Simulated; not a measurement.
# Cl₂H₂OSi: search for a transition state

Wanted: the transition state of a 1,1-elimination (form O2–H3 and break Si1–O2, Si1–H3). The guess is relaxed with those distances held, a saddle search follows, and vibrations and two downhill relaxations check it.

Program: an electronic-structure code, Gaussian basis. Level of theory: PBE0-D4, def2-SVP first, then def2-TZVP. These are calculated values, not measurements.

114 further runs of the same task are left out: 114 set aside as unsound or not needed.

**1. Starting geometry**

The guess: 6 atoms, charge 0, spin multiplicity 1.

Atoms are counted from 1 here; the program's logs count them from 0.

Bond lengths: Si1–O2 1.854 Å, Si1–Cl5 2.022 Å, O2–H3 1.186 Å, O2–H6 0.961 Å, H3–Cl4 1.607 Å. Angles: O2–Si1–Cl5 94.9°, Si1–O2–H3 88.9°, Si1–O2–H6 120.2°, H3–O2–H6 113.3°, O2–H3–Cl4 145.3°.

Coordinates:

```xyz
6

Si    1.1880    0.4239    0.0910
O    -0.0757   -0.8584   -0.3503
H    -0.9005   -0.0071   -0.3708
Cl   -1.1692    1.5749   -0.2795
Cl    0.9634    0.2064    2.0882
H    -0.0060   -1.3397   -1.1787
```

Distances that are to change: O2–H3 1.19 Å, Si1–O2 1.85 Å, Si1–H3 2.18 Å.

**2. Relaxing the guess with the reacting distances held**

The input, hold/in.yaml:

```yaml
crystal:
  periodic: [false, false, false]
  atoms:
    - {symbol: Si, position_ang: [1.188000, 0.423900, 0.091000]}
    - {symbol: O, position_ang: [-0.075700, -0.858400, -0.350300]}
    - {symbol: H, position_ang: [-0.900500, -0.007100, -0.370800]}
    - {symbol: Cl, position_ang: [-1.169200, 1.574900, -0.279500]}
    - {symbol: Cl, position_ang: [0.963400, 0.206400, 2.088200]}
    - {symbol: H, position_ang: [-0.006000, -1.339700, -1.178700]}
basis:
  gaussian: {orbitals: def2-SVP}
hamiltonian: {xc: pbe0, dispersion: d4}
relax: {f_tol: 0.04, max_steps: 150, escape_saddle: false, constraints: [{distance: [1, 2]}, {distance: [0, 1]}, {distance: [0, 2]}]}
```

On the command line:

```
$ dft run in.yaml --threads 2 --pin off --events-out ev --progress --plain --max-ram 4352MiB
```

The runs that follow: A starting Hessian; Saddle search in the small basis; Saddle search in triple zeta; Vibrations at the point found; Relaxing after a step of 0.30 Å one way along the mode; Relaxing after a step of 0.30 Å the other way along the mode.

Q: Predict the outcome of this session. Wanted: imaginary mode; barrier from the start side; barrier from the end side; energy of the step; pairs that change; zero-point energy at the saddle.

As calculated:

| quantity | value |
| --- | --- |
| imaginary mode | 713i cm⁻¹ |
| barrier from the start side | 0.412 eV |
| barrier from the end side | 0.776 eV |
| energy of the step | -0.364 eV |
| pairs that change | Si1–Cl4 formed, O2–H3 formed, H3–Cl4 broken |
| zero-point energy at the saddle | 0.624 eV |

In words: One imaginary mode, 713i cm⁻¹, makes this a first-order saddle. The two relaxations don't end on the planned structures: the search found another step. At PBE0-D4/def2-TZVP the electronic barrier is 0.412 eV, about 16 kT at 298 K, and the step runs 0.364 eV downhill. A step off the saddle overshot and began above it in energy, so the link to its end is likely but not proven. The ends are the nearest minima, not always the lowest complexes.

Timing: 122 of the runs behind this (inputs of 2 to 6 atoms) took 0.1 to 96 s of wall time each (median 2.2 s), on 2 threads of Arm Neoverse V2. Among them: PBE0-D4/def2-SVP (5 runs, 6 atoms), 0.95 to 29 s each; PBE0-D4/def2-TZVP relaxation (2 runs, 2 to 4 atoms), 0.65 to 8 s each; PBE0-D4/def2-TZVP vibrational analysis (5 runs, 2 to 6 atoms), 1.4 to 78 s each; PBE0-D4/def2-TZVP (2 runs, 6 atoms), 61 to 96 s each. Each time covers all that its run computed. The hosts were shared, and the program was a development build.
